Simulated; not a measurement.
# C2H7AlO (SMILES C[CH2][AlH][OH]) at PBE0/6-31G(d) (spherical functions)

What is the electronic atomisation energy of C2H7AlO at PBE0/6-31G* (spherical functions)? 

The calculation is run with an electronic-structure code.

61 further runs of the same task are left out: 61 set aside as unsound or not needed.

## (1) The structure to begin with

The species is C2H7AlO (11 atoms), meant as a singlet with charge 0. As SMILES, `C[CH2][AlH][OH]`. The coordinates come from a PBE0-D4/def2-TZVP relaxation. This is one conformer, not always the lowest.

Bond lengths: C1–C2 1.529 Å, C2–Al3 1.957 Å, Al3–O4 1.701 Å, C1–H5 1.094 Å, C1–H6 1.094 Å, C1–H7 1.094 Å, C2–H8 1.098 Å, C2–H9 1.098 Å, Al3–H10 1.582 Å, O4–H11 0.956 Å. Some angles: C1–C2–Al3 116.3°, C2–Al3–O4 121.1°, C1–C2–H8 110.2°, C1–C2–H9 110.2°, Al3–C2–H8 107.6°, Al3–C2–H9 107.6°, C2–C1–H5 111.7°, C2–C1–H6 112.3°, C2–C1–H7 111.7°, C2–Al3–H10 123.9°.

## (2) The energy at PBE0/6-31G(d) (spherical functions)

Contents of input.yaml:

```yaml
basis:
  gaussian:
    orbitals: 6-31G_st_-spherical.json
crystal:
  periodic: [false, false, false]
  atoms:
    - {symbol: C, position_ang: [-1.111600, 0.829400, 0.106400]}
    - {symbol: C, position_ang: [0.175900, 0.388000, 0.802000]}
    - {symbol: Al, position_ang: [1.254500, -0.947900, -0.137800]}
    - {symbol: O, position_ang: [0.762600, -1.576800, -1.639300]}
    - {symbol: H, position_ang: [-1.791000, -0.011900, -0.058700]}
    - {symbol: H, position_ang: [-1.662600, 1.575000, 0.687600]}
    - {symbol: H, position_ang: [-0.910600, 1.273300, -0.872900]}
    - {symbol: H, position_ang: [-0.049300, -0.010000, 1.800700]}
    - {symbol: H, position_ang: [0.818800, 1.256800, 0.997900]}
    - {symbol: H, position_ang: [2.622300, -1.522700, 0.412400]}
    - {symbol: H, position_ang: [-0.043800, -1.310100, -2.077800]}
hamiltonian:
  xc: {name: PBE0}
accuracy: high
output: {orbitals: {seedname: orbitals}}
```

The basis set 6-31G* is read from a file made from the Basis Set Exchange's data (not shown).

Run with:

```sh
$ dft run input.yaml --threads 1 --pin off --max-ram 3480MiB --events-out events.jsonl --progress --plain --runs-dir runs
```

What it wrote:

```text
Warning: RAYON_NUM_THREADS=1 ignored (pool sized by the plan → 1); use --threads N
Functional definition: PBE0
  name "PBE0"
  parameter a = 0.25
  parameter kappa = 0.804
  parameter beta = 0.06672455060314922
  exchange = (1 - a)*pbe_x(kappa = kappa, mu = beta*pi^2/3) + a*exact_x
  correlation = pbe_c(beta = beta)
1781 factors; integrals over basis functions are off by at most 3.5e-9 eV
mean field evaluation 1: about -10815.3920 eV, gradient 6.6e1 eV
mean field evaluation 2: about -10802.2928 eV, gradient 1.0e2 eV
mean field evaluation 4: about -10824.3640 eV, gradient 4.8e0 eV
mean field evaluation 8: about -10824.6502 eV, gradient 1.9e-1 eV
mean field evaluation 16: about -10824.6503 eV, gradient 1.1e-5 eV
mean field -10824.65027820 eV, -397.7985605125 hartree, gradient 9.9e-9 eV, S^2 0.000000; 0 other end points of the search recorded, 0 dependent functions left out
reference -10824.65028134 eV, -397.7985606279 hartree; 20, 20 occupied and 54, 54 virtual orbitals, 1781 factors
Total energy: -10824.65028134 eV, -397.7985606279 hartree
```

Run time: 6.6 s. Hardware: 1 thread of Arm Neoverse V2, shared host; peak memory 0.24 GiB.

## (3) The Al atom at the same level

Contents of in.yaml:

```yaml
crystal:
  periodic: [false, false, false]
  atoms:
    - symbol: Al
      position_ang: [0.000000, 0.000000, 0.000000]
basis:
  gaussian: {orbitals: 6-31G_st_-spherical.json}
magnetization: {spin_polarized: true, initial_magnetization: 1}
hamiltonian: {xc: {name: PBE0}}
accuracy: high
```

The basis set 6-31G* is read from a file made from the Basis Set Exchange's data (not shown).

Run the same way, it converges to -242.22978 Eh (log not shown).

## (4) The C atom at the same level

Contents of molecule.yaml:

```yaml
crystal:
  periodic: [false, false, false]
  atoms:
    - {symbol: C, position_ang: [0.000000, 0.000000, 0.000000]}
basis:
  gaussian:
    orbitals: 6-31G_st_-spherical.json
magnetization:
  spin_polarized: true
  initial_magnetization: 2
accuracy: high
hamiltonian:
  xc: {name: PBE0}
```

The basis set 6-31G* is read from a file made from the Basis Set Exchange's data (not shown).

Run the same way, it converges to -37.79246 Eh (log not shown).

## (5) The H atom

Contents of molecule.yaml:

```yaml
crystal:
  periodic: [false, false, false]
  atoms:
    - {symbol: H, position_ang: [0.000000, 0.000000, 0.000000]}
basis:
  gaussian:
    orbitals: "6-31G*"
magnetization:
  spin_polarized: true
  initial_magnetization: 1
hamiltonian:
  xc: pbe0
accuracy: high
```

Run the same way, it converges to -0.49911 Eh (log not shown).

## (6) The O atom

Contents of in.yaml:

```yaml
crystal:
  periodic: [false, false, false]
  atoms:
    - symbol: O
      position_ang: [0.000000, 0.000000, 0.000000]
basis:
  gaussian:
    orbitals: 6-31G_st_-spherical.json
magnetization:
  spin_polarized: true
  initial_magnetization: 2
hamiltonian:
  xc: {name: PBE0}
accuracy: high
```

The basis set 6-31G* is read from a file made from the Basis Set Exchange's data (not shown).

Run the same way, it converges to -74.98386 Eh (log not shown).

## (7) What came out

At PBE0/6-31G* (spherical functions):

| quantity | value |
| --- | --- |
| molecule: total energy | -397.79856 Eh |
| molecule: HOMO energy | -7.35 eV |
| molecule: LUMO energy | -0.27 eV |
| molecule: HOMO–LUMO gap | 7.08 eV |
| Al atom: total energy | -242.22978 Eh |
| Al atom: ⟨S²⟩ | 0.753 |
| C atom: total energy | -37.79246 Eh |
| C atom: ⟨S²⟩ | 2.002 |
| H atom: total energy | -0.49911 Eh |
| H atom: ⟨S²⟩ | 0.750 |
| O atom: total energy | -74.98386 Eh |
| O atom: ⟨S²⟩ | 2.002 |
| electronic atomisation energy | 40.987 eV |

In words: Taking the molecule apart into free atoms costs 40.99 eV (3955 kJ/mol), before zero-point energy and without spin-orbit coupling.
